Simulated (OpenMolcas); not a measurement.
**CH3BeI (BeMeI): MCPF/LANL2DZ (core potential)**

What is the energy difference between two shapes of CH3BeI (BeMeI) at MCPF/LANL2DZ (core potential)? 

Program for the calculation: OpenMolcas 26.06.

5 further runs of the same task are left out: 1 that didn't finish, 4 set aside as unsound or not needed.

## (1) Starting point

CH3BeI: 6 atoms, total charge 0, spin state singlet. SMILES: `[CH3][Be][I]`. Geometry: a GFN2-xTB relaxation, a rough one for these elements and not checked as a minimum.

Bond lengths: Be1–C2 1.714 Å, Be1–I6 2.205 Å, C2–H3 1.090 Å, C2–H4 1.091 Å, C2–H5 1.091 Å. Angles: C2–Be1–I6 179.1°, Be1–C2–H3 114.6°, Be1–C2–H4 113.9°, Be1–C2–H5 114.0°, H3–C2–H4 104.4°, H3–C2–H5 104.4°, H4–C2–H5 104.4°.

## (2) A single-point energy at MCPF/LANL2DZ (core potential)

mol.input

```
&gateway
 coord
 6
 bohr
 Be    -0.02579476     0.02224208    -1.88662697
 C      0.00230547     0.00345820     1.35257147
 H     -0.80936970     1.68200743     2.22728790
 H      1.88917810    -0.13983973     2.16897095
 H     -1.03849899    -1.56522235     2.19102406
 I     -0.01782012    -0.00262672    -6.05320852
 basis=LANL2DZ
 group=NoSym

&seward

&scf
 prorbitals=1 2

&motra
 frozen=1

&guga
 electrons=18
 spin=1
 inactive=9
 active=0
 ciall=1

&cpf
 mcpf
```

Launch:

```console
$ export MOLCAS_MEM=1860
$ pymolcas mol.input > mol.log
```

The log of the run:

```text
--- Start Module: gateway ---
[...]
--- Stop Module: gateway /rc=_RC_ALL_IS_WELL_ ---
[...]
      Basis functions           32
[...]
       Convergence after  10 Iterations
[...]
::    Total SCF energy                                -65.4639686205
[...]
      Total spin, S                                     0.0000000000
[...]
      *** WARNING: Default frozen orbitals is overwritten by user input.
      *** Default values:   2
[...]
--- Start Module: guga ---
[...]
--- Stop Module: guga /rc=_RC_ALL_IS_WELL_ ---
--- Start Module: cpf ---
[...]
      Active orbitals                            0       0
[...]
      Spin quantum number                      0.0
[...]
     FINAL MCPF ENERGY          -65.61859770
     FINAL CORRELATION ENERGY   -0.15462908  REFERENCE ENERGY     -65.46396862
[...]
      Total electronic charge=   20.000000
      Total            charge=    0.000000
[...]
      Dipole Moment (debye):
      Origin of the operator (angstrom)=   -0.0085   -0.0004   -2.6726
                   X= -7.8734E-03               Y=  1.1779E-02               Z=  1.1307E+00           Total=  1.1308E+00
      Quadrupole Moment (debye*angstrom):
[...]
--- Stop Module: cpf /rc=_RC_ALL_IS_WELL_ ---
[...]
```

Wall time 2.1 s (1 thread of Arm Neoverse V1, shared host); peak memory 0.37 GiB.

## (3) The distorted shape, same level

mol.inp

```
* CH3BeI MCPF
>>> EXPORT MOLCAS_PRINT=2
&GATEWAY
Coord
6
bohr
Be     0.07070977    -0.11736522    -1.84239982
C      0.25397730    -0.18944315     1.33918276
H     -0.92722814     1.68084714     2.37744743
H      2.03912787    -0.45417867     2.30382181
H     -1.38539035    -1.93523829     2.43691711
I     -0.02399385    -0.15446999    -6.02691865
Basis = LANL2DZ
Group = NoSym
&SEWARD
&SCF
PrOrbitals = 1 2
&MOTRA
Frozen = 1
&GUGA
Electrons = 18
Spin = 1
Inactive = 9
Active = 0
CIAll = 1
&CPF
MCPF
```

Launch:

```console
$ export MOLCAS_MEM=1860
$ pymolcas mol.inp > mol.log
```

The log of the run:

```text
--- Start Module: gateway ---
[...]
--- Stop Module: gateway /rc=_RC_ALL_IS_WELL_ ---
[...]
      Basis functions           32
[...]
       Convergence after  10 Iterations
[...]
::    Total SCF energy                                -65.4086827253
[...]
      Total spin, S                                     0.0000000000
[...]
      *** WARNING: Default frozen orbitals is overwritten by user input.
      *** Default values:   2
[...]
--- Start Module: guga ---
[...]
--- Stop Module: guga /rc=_RC_ALL_IS_WELL_ ---
--- Start Module: cpf ---
[...]
      Active orbitals                            0       0
[...]
      Spin quantum number                      0.0
[...]
     FINAL MCPF ENERGY          -65.57818464
     FINAL CORRELATION ENERGY   -0.16950192  REFERENCE ENERGY     -65.40868273
[...]
      Total electronic charge=   20.000000
      Total            charge=    0.000000
[...]
      Dipole Moment (debye):
      Origin of the operator (angstrom)=    0.0013   -0.0829   -2.6582
                   X=  1.1349E-03               Y=  1.3039E-01               Z=  1.1046E+00           Total=  1.1122E+00
      Quadrupole Moment (debye*angstrom):
[...]
--- Stop Module: cpf /rc=_RC_ALL_IS_WELL_ ---
[...]
```

Wall time 2.1 s (1 thread of Arm Neoverse V1, shared host); peak memory 0.37 GiB.

## (4) Summary of results

Level: MCPF/LANL2DZ (core potential), 1 core orbital frozen.

```
                                                   quantity         value
                                  first shape: total energy  -65.61860 Eh
            first shape: dipole moment (mean-field density)        1.87 D
           first shape: HOMO energy (Hartree–Fock orbitals)     -10.32 eV
           first shape: LUMO energy (Hartree–Fock orbitals)       2.28 eV
         first shape: HOMO–LUMO gap (Hartree–Fock orbitals)      12.60 eV
    first shape: correlation energy (1 core orbital frozen)    -154.6 mEh
                              distorted shape: total energy  -65.57818 Eh
        distorted shape: dipole moment (mean-field density)        1.83 D
       distorted shape: HOMO energy (Hartree–Fock orbitals)     -10.32 eV
       distorted shape: LUMO energy (Hartree–Fock orbitals)       2.20 eV
     distorted shape: HOMO–LUMO gap (Hartree–Fock orbitals)      12.52 eV
distorted shape: correlation energy (1 core orbital frozen)    -169.5 mEh
                     energy change with the atoms displaced      1.100 eV
```

What this shows: With the atoms displaced the energy rises by 1.10 eV (106 kJ/mol). The first shape isn't relaxed at this level, so the change isn't measured from a minimum. Mulliken charges (distorted shape) of the mean-field density run from -0.80 on C2 to +0.42 on Be1; they depend strongly on the basis.
